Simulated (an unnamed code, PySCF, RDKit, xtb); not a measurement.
# Which structure has the formula [Si2PF2]−?

Task: start from the formula [Si2PF2]− (charge -1), draw up candidate structures, narrow them down in stages, and characterise the one that lies lowest at 600 K.

The funnel: GFN2-xTB relaxations, single points with a density functional, relaxations at PBE0-D3(BJ)/def2-SVPD, harmonic vibrations, and a last energy at a higher level. All values are calculated.

7 further runs of the same task are left out: 7 set aside as unsound or not needed.

### Step 1. Drawing up candidates

A program enumerates the bonding patterns with one Lewis structure each (two rings at most, one unusual centre or charged pair), with their diastereomers. O–O, O–halogen and N–halogen bonds and N–N–N chains are not drawn. That gives 21 candidates.

c004 F[Si]1=[Si](F)[P-]1; c005 F[Si]#P=[Si-]F; c082 F/[Si-]=[P@@](/F)=[Si]; c100 F[Si]#[Si][P-]F; c139 F[Si][Si](F)=[P-]; c167 F/[Si-]=[P@](\F)=[Si]; c307 FP1(F)=[Si]=[Si-]1; c319 F[Si][Si](F)=[P-] (triplet); c342 F/[Si-]=[P@@](/F)=[Si] (triplet); c377 F/[Si-]=[P@](/F)=[Si]; c406 F[Si](F)=P#[Si-]; c501 F/[Si-]=[P@@](\F)=[Si] (triplet); c508 F[P-][Si](F)=[Si] (triplet); c622 F[P-][Si](F)=[Si]; c631 F/[Si-]=[P@](\F)=[Si] (triplet); c724 F[Si]1=[Si-][P@]1F; c865 F[Si]1(F)[Si-]=P1; c887 F/[Si-]=[P@@](\F)=[Si]; c897 F[Si](F)=[Si]=[P-]; c908 FP(F)[Si]#[Si-]; c953 F/[Si-]=[P@](/F)=[Si] (triplet).

Candidates are built by distance geometry, with a force field where one applies, in up to four conformers (letters a to d). 6 starts with atoms placed at random are added, to find patterns that the rules miss.

### Step 2. Cheap relaxation of all starts

All 39 starts are relaxed the same way. One of them, c865a (enumerated, embedded by distance geometry and MMFF94), in full:

start.xyz reads:

```xyz
5
c865a
F     -0.405491    -0.293689     1.149137
F      1.439784     1.171129    -0.172990
P     -1.586171     2.026308    -0.736993
Si    -0.020811     1.094150     0.419682
Si    -0.914800     2.985294     1.170475
```

Command:

```console
$ xtb start.xyz --gfn 2 --opt --chrg -1
```

The program printed (excerpt; [...] marks lines left out):

```text
* xtb version 6.7.1
[...]
          :  # basis functions                  38          :
[...]
          :  # electrons                        28          :
[...]
          :  Hamiltonian                  GFN2-xTB          :
[...]
          :  net charge                         -1          :
          :  unpaired electrons                  0          :
[...]
   *** convergence criteria satisfied after 14 iterations ***
[...]
   *** GEOMETRY OPTIMIZATION CONVERGED AFTER 10 ITERATIONS ***
[...]
   *** convergence criteria satisfied after 3 iterations ***
[...]
         ::                     SUMMARY                     ::
         :::::::::::::::::::::::::::::::::::::::::::::::::::::
         :: total energy             -15.701453079768 Eh    ::
         :: gradient norm              0.000449287794 Eh/a0 ::
         :: HOMO-LUMO gap              1.425295400227 eV    ::
         ::.................................................::
         :: SCC energy               -15.743474025292 Eh    ::
         :: -> isotropic ES            0.176322472828 Eh    ::
         :: -> anisotropic ES         -0.033798678406 Eh    ::
         :: -> anisotropic XC         -0.008185733589 Eh    ::
         :: -> dispersion             -0.004930239181 Eh    ::
         :: repulsion energy           0.042020945523 Eh    ::
         :: add. restraining           0.000000000000 Eh    ::
         :: total charge              -1.000000000000 e     ::
         :::::::::::::::::::::::::::::::::::::::::::::::::::::
[...]
        14        2.0000           -0.1483901              -4.0379 (HOMO)
        15                         -0.0960115              -2.6126 (LUMO)
[...]
          | TOTAL ENERGY              -15.701453079768 Eh   |
          | GRADIENT NORM               0.000449287794 Eh/α |
          | HOMO-LUMO GAP               1.425295400227 eV   |
           -------------------------------------------------
[...]
```

### Step 3. Distinct minima at GFN2-xTB

38 of the 39 relaxations converged; 19 ended on a minimum already found. 19 distinct structures remain:

```
label             start           SMILES after     spin  energy (kcal/mol)           note
c897a             drawn     F[Si](F)=[Si]=[P-]  singlet                0.0               
c139c             drawn  [F][Si]1[P][Si]1[F] ‡  singlet                2.4  bonds changed
 c191            random         F[Si]#P=[Si-]F  singlet                7.4               
c865a             drawn      F[Si]1(F)[Si-]=P1  singlet                7.6               
c406a             drawn  [F][Si]([F])[P][Si] ‡  singlet                8.2               
c005a             drawn         F[Si]#P=[Si-]F  singlet                9.0               
c139b             drawn      F[Si][Si](F)=[P-]  singlet               17.3               
c082a             drawn  [F][Si]1[Si][P]1[F] ‡  singlet               26.6  bonds changed
c100a             drawn    [F][Si][Si][P][F] ‡  singlet               29.2               
 c766            random    [F][Si][Si][P][F] ‡  singlet               29.3               
c319a             drawn      F[Si][Si](F)=[P-]  triplet               32.2               
 c497            random    [F][Si][Si][P][F] ‡  singlet               33.9               
c319c             drawn      F[Si][Si](F)=[P-]  triplet               34.7               
c622a             drawn      F[P-][Si](F)=[Si]  singlet               39.1               
c342a             drawn  [F][Si]1[Si][P]1[F] ‡  triplet               47.0  bonds changed
c501b             drawn  [F][Si]1[Si][P]1[F] ‡  triplet               51.5  bonds changed
c508a             drawn      F[P-][Si](F)=[Si]  triplet               52.4               
 c590  random and drawn        FP(F)[Si]#[Si-]  singlet               52.5               
c508b             drawn      F[P-][Si](F)=[Si]  triplet               59.3
```

‡ marks the bonded skeleton alone, with all bonds drawn single: no Lewis structure was assigned that passes a check against the bond lengths.

GFN2-xTB has no spin polarisation, so it can't rank spin states and is rough for open shells.

### Step 4. Second filter: single points

A choice of the minima (the low ones first, few conformers of a pattern, up to a cap) and the lowest that fell apart get a single point at r2SCAN-D4/def2-SVPD on the tight-binding geometry, and one at HF/STO-3G for comparison. The lowest singlets are also tried as triplets at the same geometry (label ending in t). The first, c897a:

input.yaml reads:

```yaml
crystal:
  periodic: [false, false, false]
  atoms:
    - {symbol: F, position_ang: [0.575687, 0.727521, 2.144708]}
    - {symbol: F, position_ang: [1.096661, 2.812277, 1.054240]}
    - {symbol: P, position_ang: [-2.548660, 0.879510, -1.756762]}
    - {symbol: Si, position_ang: [0.769294, 1.244617, 0.561679]}
    - {symbol: Si, position_ang: [-1.353500, 1.386610, -0.183402]}
basis:
  gaussian:
    orbitals: def2-SVPD
total_charge: -1
hamiltonian:
  xc: r2scan
  dispersion: d4
scf:
  lower_state_search: off
output: {orbitals: {seedname: orbitals}}
```

Command:

```console
$ dft run input.yaml --threads 2 --pin off --max-ram 4350MiB --events-out events.jsonl --progress --plain --runs-dir runs
```

The program printed (excerpt; [...] marks lines left out):

```text
Warning: RAYON_NUM_THREADS=2 ignored (pool sized by the plan → 2); use --threads N
Functional definition: r2SCAN
  name "r2SCAN"
[...]
1059 factors; their error is unknown
[...]
mean field -30464.99694560 eV, -1119.5679878341 hartree, gradient 8.2e-6 eV, S^2 0.000000; 0 other end points of the search recorded, 0 dependent functions left out
reference -30464.99695938 eV, -1119.5679883405 hartree; 31, 31 occupied and 87, 87 virtual orbitals, 1059 factors
Total energy: -30465.03949884 eV, -1119.5695516368 hartree
Checks for a lower state left out: stability, starts, cluster_reference, orbital_swaps, neighbouring_geometries, increment
```

Wall time 2.1 s (2 threads of Arm Neoverse V2, shared host).

Relative energies in kcal/mol, each column from its lowest structure that stays in one piece:

```
 label                 SMILES     spin  GFN2-xTB  HF/STO-3G  r2SCAN-D4/def2-SVPD
 c865a      F[Si]1(F)[Si-]=P1  singlet       7.6        0.0                  0.0
 c139c  [F][Si]1[P][Si]1[F] ‡  singlet       2.4       13.8                 18.4
  c191         F[Si]#P=[Si-]F  singlet       7.4        6.6                 19.7
 c406a  [F][Si]([F])[P][Si] ‡  singlet       8.2        9.9                 21.8
 c005a         F[Si]#P=[Si-]F  singlet       9.0       14.0                 23.3
 c897a     F[Si](F)=[Si]=[P-]  singlet       0.0       23.7                 25.0
c865at      F[Si]1(F)[Si-]=P1  triplet         –          –                 35.3
 c319a      F[Si][Si](F)=[P-]  triplet      32.2       16.7                 45.5
 c139b      F[Si][Si](F)=[P-]  singlet      17.3       60.0                 45.6
 c319c      F[Si][Si](F)=[P-]  triplet      34.7       12.0                 48.1
 c191t         F[Si]#P=[Si-]F  triplet         –          –                 50.1
c139ct  [F][Si]1[P][Si]1[F] ‡  triplet         –          –                 56.0
  c766    [F][Si][Si][P][F] ‡  singlet      29.3       47.1                 62.2
 c501b  [F][Si]1[Si][P]1[F] ‡  triplet      51.5       26.1                 62.3
 c342a  [F][Si]1[Si][P]1[F] ‡  triplet      47.0       22.6                 62.4
 c100a    [F][Si][Si][P][F] ‡  singlet      29.2       49.0                 63.8
 c508a      F[P-][Si](F)=[Si]  triplet      52.4       40.1                 67.3
 c082a  [F][Si]1[Si][P]1[F] ‡  singlet      26.6       32.1                 72.7
```

‡ marks the bonded skeleton alone, with all bonds drawn single: no Lewis structure was assigned that passes a check against the bond lengths.

### Step 5. Patterns that tight binding lost

Some ordinary bonding patterns rearranged or fell apart under GFN2-xTB. Their starts are relaxed at r2SCAN-D4/def2-SVPD instead (label ending in r). The first, c307ar:

input.yaml reads:

```yaml
crystal:
  periodic: [false, false, false]
  atoms:
    - symbol: F
      position_ang: [-0.409890, -0.033474, 1.398665]
    - symbol: F
      position_ang: [1.301625, 0.869032, -0.341110]
    - symbol: P
      position_ang: [-0.052950, 1.138735, 0.424609]
    - symbol: Si
      position_ang: [-0.518230, 3.131787, 1.009628]
    - symbol: Si
      position_ang: [-1.715801, 1.992042, -0.687254]
basis:
  gaussian:
    orbitals: def2-SVPD
total_charge: -1
relax:
  f_tol: 0.01
scf:
  lower_state_search: "off"
hamiltonian:
  xc: {name: r2SCAN}
  dispersion: d4
output:
  orbitals: {seedname: orbitals}
```

Command:

```console
$ dft run input.yaml --threads 2 --pin off --max-ram 4350MiB --events-out events.jsonl --progress --plain --runs-dir runs
```

The program printed (excerpt; [...] marks lines left out):

```text
Warning: RAYON_NUM_THREADS=2 ignored (pool sized by the plan → 2); use --threads N
[...]
[... 2 set-up lines as earlier in the session ...]
[...]
1059 factors; their error is unknown
[...]
mean field -30462.84236307 eV, -1119.4888083867 hartree, gradient 5.6e-6 eV, S^2 0.000000; 0 other end points of the search recorded, 0 dependent functions left out
[...]
reference -30462.84237580 eV, -1119.4888088543 hartree; 31, 31 occupied and 87, 87 virtual orbitals, 1059 factors
[...]
Atom 1 at     1.319318     0.695759    -0.246555 Å, force     0.002360    -0.001241    -0.000467 eV/Å
Atom 2 at    -0.141033     1.229343     0.394256 Å, force    -0.007260     0.002899    -0.005051 eV/Å
Atom 3 at    -0.582224     3.238007     1.012274 Å, force    -0.000952     0.001600     0.000215 eV/Å
Atom 4 at    -1.769213     2.075057    -0.722461 Å, force     0.005317    -0.001838     0.004078 eV/Å
Dipole moment:     0.177564    -0.245069     0.042684 e Å
Checks for a lower state left out: stability, starts, cluster_reference, orbital_swaps, neighbouring_geometries, increment
```

Wall time 17 s (2 threads of Arm Neoverse V2, shared host).

Energies at r2SCAN-D4/def2-SVPD after that relaxation, from the lowest structure of the screen (which was not relaxed at this level):

```
 label                   SMILES     spin  energy (kcal/mol)
c307ar  [F][P]1([F])[Si][Si]1 ‡  singlet               56.7
```

‡ marks the bonded skeleton alone, with all bonds drawn single: no Lewis structure was assigned that passes a check against the bond lengths.

### Step 6. Third filter: density-functional geometries

3 candidates are relaxed at PBE0-D3(BJ)/def2-SVPD (chosen among the lowest in one piece). The first, c865a:

input.yaml reads:

```yaml
crystal:
  periodic: [false, false, false]
  atoms:
    - {symbol: F, position_ang: [-0.216350, -0.381507, 0.979951]}
    - {symbol: F, position_ang: [1.420631, 0.891636, -0.189216]}
    - {symbol: P, position_ang: [-1.586719, 2.074165, -0.689536]}
    - {symbol: Si, position_ang: [-0.001561, 1.221249, 0.603715]}
    - {symbol: Si, position_ang: [-1.103490, 3.177649, 1.124397]}
basis:
  gaussian: {orbitals: def2-SVPD}
total_charge: -1
hamiltonian: {xc: {name: PBE0}, dispersion: d3bj}
scf: {lower_state_search: off}
relax: {f_tol: 0.003}
```

Command:

```console
$ dft run input.yaml --threads 2 --pin off --max-ram 4350MiB --events-out events.jsonl --progress --plain --runs-dir runs
```

The program printed (excerpt; [...] marks lines left out):

```text
Warning: RAYON_NUM_THREADS=2 ignored (pool sized by the plan → 2); use --threads N
[...]
Functional definition: PBE0
  name "PBE0"
[...]
1152 factors; integrals over basis functions are off by at most 2.3e-4 eV
[...]
mean field -30455.15210670 eV, -1119.2061966779 hartree, gradient 2.6e-6 eV, S^2 0.000000; 0 other end points of the search recorded, 0 dependent functions left out
[...]
Atom 1 at     1.469282     0.968627    -0.163138 Å, force    -0.000234    -0.000170     0.000201 eV/Å
Atom 2 at    -1.612169     2.079297    -0.729291 Å, force     0.001514     0.000477     0.002212 eV/Å
Atom 3 at    -0.062647     1.186579     0.467870 Å, force    -0.000213    -0.000628    -0.002041 eV/Å
Atom 4 at    -1.027682     3.105403     1.174488 Å, force    -0.001166    -0.000093    -0.000803 eV/Å
Dipole moment:     0.162950    -0.193227     0.020163 e Å
Checks for a lower state left out: stability, starts, cluster_reference, orbital_swaps, neighbouring_geometries, increment
```

It took 14 s on 2 threads of Arm Neoverse V2, shared host.

Energy change by step (eV): 0.0000, -0.1317, -0.1594, -0.1701, -0.1714, -0.1714, -0.1714.

After the run. Bond lengths: F1–Si4 1.671 Å, F2–Si4 1.671 Å, P3–Si4 2.152 Å, P3–Si5 2.240 Å, Si4–Si5 2.261 Å. Angles: F1–Si4–F2 97.1°, F1–Si4–P3 120.3°, F1–Si4–Si5 128.3°, F2–Si4–P3 120.3°, F2–Si4–Si5 128.3°, P3–Si4–Si5 61.0°, Si4–P3–Si5 61.9°, P3–Si5–Si4 57.1°.

### Step 7. After refinement

```
label     spin  r2SCAN-D4/def2-SVPD (kcal/mol)  PBE0-D3(BJ)/def2-SVPD, relaxed (kcal/mol)  time                               note
c865a  singlet                             0.0                                        0.0  14 s                                   
c139c  singlet                            18.4                                       16.3  12 s  rearranged to [F][Si][P][Si][F] ‡
 c191  singlet                            19.7                                       20.9  21 s
```

‡ marks the bonded skeleton alone, with all bonds drawn single: no Lewis structure was assigned that passes a check against the bond lengths.

c865a: Bond lengths: F1–Si4 1.671 Å, F2–Si4 1.671 Å, P3–Si4 2.152 Å, P3–Si5 2.240 Å, Si4–Si5 2.261 Å. Angles: F1–Si4–F2 97.1°, F1–Si4–P3 120.3°, F1–Si4–Si5 128.3°, F2–Si4–P3 120.3°, F2–Si4–Si5 128.3°, P3–Si4–Si5 61.0°, Si4–P3–Si5 61.9°, P3–Si5–Si4 57.1°.

c139c: Bond lengths: F1–Si4 1.707 Å, P3–Si4 2.191 Å, F2–Si5 1.707 Å, P3–Si5 2.191 Å. Angles: F1–Si4–P3 102.3°, Si4–P3–Si5 84.8°, F2–Si5–P3 102.3°.

c191: Bond lengths: F1–Si4 1.705 Å, P3–Si4 2.190 Å, F2–Si5 1.710 Å, P3–Si5 2.195 Å. Angles: F1–Si4–P3 109.2°, Si4–P3–Si5 98.6°, F2–Si5–P3 100.8°.

### Step 8. Are they minima? Harmonic frequencies

The lowest few in one piece go on as finalists. Harmonic vibrations at PBE0-D3(BJ)/def2-SVPD test each finalist and give the zero-point energy and the thermal terms. The first, c865a:

input.yaml reads:

```yaml
basis:
  gaussian: {orbitals: def2-SVPD}
crystal:
  periodic: [false, false, false]
  atoms:
    - {symbol: F, position_ang: [-0.254273, -0.356714, 1.079383]}
    - {symbol: F, position_ang: [1.469282, 0.968627, -0.163138]}
    - {symbol: P, position_ang: [-1.612169, 2.079297, -0.729291]}
    - {symbol: Si, position_ang: [-0.062647, 1.186579, 0.467870]}
    - {symbol: Si, position_ang: [-1.027682, 3.105403, 1.174488]}
total_charge: -1
hamiltonian: {xc: {name: PBE0}, dispersion: d3bj}
scf: {lower_state_search: "off"}
phonons: {}
```

Command:

```console
$ dft run input.yaml --threads 2 --pin off --max-ram 4350MiB --events-out events.jsonl --progress --plain --runs-dir runs
```

The program printed (excerpt; [...] marks lines left out):

```text
Warning: RAYON_NUM_THREADS=2 ignored (pool sized by the plan → 2); use --threads N
[... 2 set-up lines as earlier in the session ...]
[...]
1150 factors; integrals over basis functions are off by at most 2.3e-4 eV
[...]
mean field -30455.32296898 eV, -1119.2124757506 hartree, gradient 7.9e-6 eV, S^2 0.000000; 0 other end points of the search recorded, 0 dependent functions left out
[...]
Atom 3 at    -0.062647     1.186579     0.467870 Å, force    -0.000195    -0.000522    -0.002166 eV/Å
Atom 4 at    -1.027682     3.105403     1.174488 Å, force    -0.001168    -0.000063    -0.000675 eV/Å
Dipole moment:     0.162951    -0.193227     0.020164 e Å
Vibrations: 144.11 194.21 223.77 278.58 408.14 480.79 542.73 771.71 822.05 cm⁻¹, zero-point energy 0.239666 eV
Checks for a lower state left out: stability, starts, cluster_reference, orbital_swaps, neighbouring_geometries, increment
```

Wall time 60 s (2 threads of Arm Neoverse V2, shared host).

### Step 9. Thermal terms of the finalists

At 600 K and 1 atm, ideal gas, rigid rotor and harmonic oscillator:

```
label                   SMILES     spin  point group  lowest mode (cm⁻¹)  zero-point (kcal/mol)  G − E (kcal/mol)
c865a  [F][Si]1([F])[Si][P]1 ‡  singlet           Cs                 144                    5.5             -40.2
c139c      [F][Si][P][Si][F] ‡  singlet          C2v                  48                    4.6             -43.4
 c191      [F][Si][P][Si][F] ‡  singlet           Cs                  32                    4.4             -45.9
```

‡ marks the bonded skeleton alone, with all bonds drawn single: no Lewis structure was assigned that passes a check against the bond lengths.

### Step 10. The final energy

Each finalist gets a single point at CCSD(T)/def2-SVPD + MP2/def2-TZVPPD - MP2/def2-SVPD.

c865a, CCSD(T)/def2-SVPD:

input.yaml, as its differences from that of step 8:

```diff
@@ -1,3 +1 @@
-basis:
-  gaussian: {orbitals: def2-SVPD}
 crystal:
@@ -10,5 +8,8 @@
     - {symbol: Si, position_ang: [-1.027682, 3.105403, 1.174488]}
+basis:
+  gaussian:
+    orbitals: def2-SVPD
 total_charge: -1
-hamiltonian: {xc: {name: PBE0}, dispersion: d3bj}
-scf: {lower_state_search: "off"}
-phonons: {}
+correlation:
+  method: ccsd_t
+  frozen_orbitals: {P: 5, Si: 5, F: 1}
```

Command:

```console
$ dft run input.yaml --threads 2 --pin off --max-ram 4350MiB --events-out events.jsonl --progress --plain --runs-dir runs
```

The program printed (excerpt; [...] marks lines left out):

```text
Warning: RAYON_NUM_THREADS=2 ignored (pool sized by the plan → 2); use --threads N
Functional definition: HF
  name "HF"
[...]
1117 factors; integrals over basis functions are off by at most 4.8e-4 eV
[...]
mean field -30400.02196022 eV, -1117.1802011631 hartree, gradient 1.5e-6 eV, S^2 0.000000; 0 other end points of the search recorded, 0 dependent functions left out; unrestricted orbitals would lower it
17 core orbitals not correlated: weight in the atoms' cores, before any rotation towards them, 1.000 or more for the frozen orbitals, at most 0.000 for the correlated occupied ones
reference -30400.02196022 eV, -1117.1802011631 hartree; 14, 14 occupied and 87, 87 virtual orbitals, 1117 factors
second order -19.12230169 eV of doubles, -0.00000000 eV of singles
cycle   1  -19.08250113 eV  change    4.0e-2 eV  update   1.4e-1
[...]
cycle  11  -19.76144137 eV  change    1.8e-5 eV  update   1.3e-5
perturbative correction -0.78870014 eV, -0.0289841957 hartree
Total energy: -30420.57210173 eV, -1117.9354049342 hartree
```

Run time: 11 s. Hardware: 2 threads of Arm Neoverse V2, shared host; peak memory 0.55 GiB.

### Step 11. c865a at MP2/def2-TZVPPD

input.yaml reads:

```yaml
crystal:
  periodic: [false, false, false]
  atoms:
    - symbol: F
      position_ang: [-0.254273, -0.356714, 1.079383]
    - symbol: F
      position_ang: [1.469282, 0.968627, -0.163138]
    - symbol: P
      position_ang: [-1.612169, 2.079297, -0.729291]
    - symbol: Si
      position_ang: [-0.062647, 1.186579, 0.467870]
    - symbol: Si
      position_ang: [-1.027682, 3.105403, 1.174488]
basis:
  gaussian:
    orbitals: def2-TZVPPD.json
total_charge: -1
correlation:
  method: mp2
  frozen_orbitals: {P: 5, Si: 5, F: 1}
```

The basis set def2-TZVPPD is read from a file made from the Basis Set Exchange's data (not shown).

Command:

```console
$ dft run input.yaml --threads 2 --pin off --max-ram 4350MiB --events-out events.jsonl --progress --plain --runs-dir runs
```

The program printed (excerpt; [...] marks lines left out):

```text
Warning: RAYON_NUM_THREADS=2 ignored (pool sized by the plan → 2); use --threads N
[... 2 set-up lines as earlier in the session ...]
[...]
1361 factors; integrals over basis functions are off by at most 6.7e-4 eV
[...]
mean field -30415.34521073 eV, -1117.7433202329 hartree, gradient 3.0e-6 eV, S^2 0.000000; 0 other end points of the search recorded, 0 dependent functions left out; unrestricted orbitals would lower it
17 core orbitals not correlated: weight in the atoms' cores, before any rotation towards them, 1.000 or more for the frozen orbitals, at most 0.000 for the correlated occupied ones
reference -30415.34521073 eV, -1117.7433202329 hartree; 14, 14 occupied and 193, 193 virtual orbitals, 1361 factors
second order -23.92127511 eV of doubles, -0.00000000 eV of singles
Total energy: -30439.26648584 eV, -1118.6224108789 hartree
```

Wall time 6.3 s (2 threads of Arm Neoverse V2, shared host); peak memory 0.55 GiB.

(Part 1 of 2 ends here.)
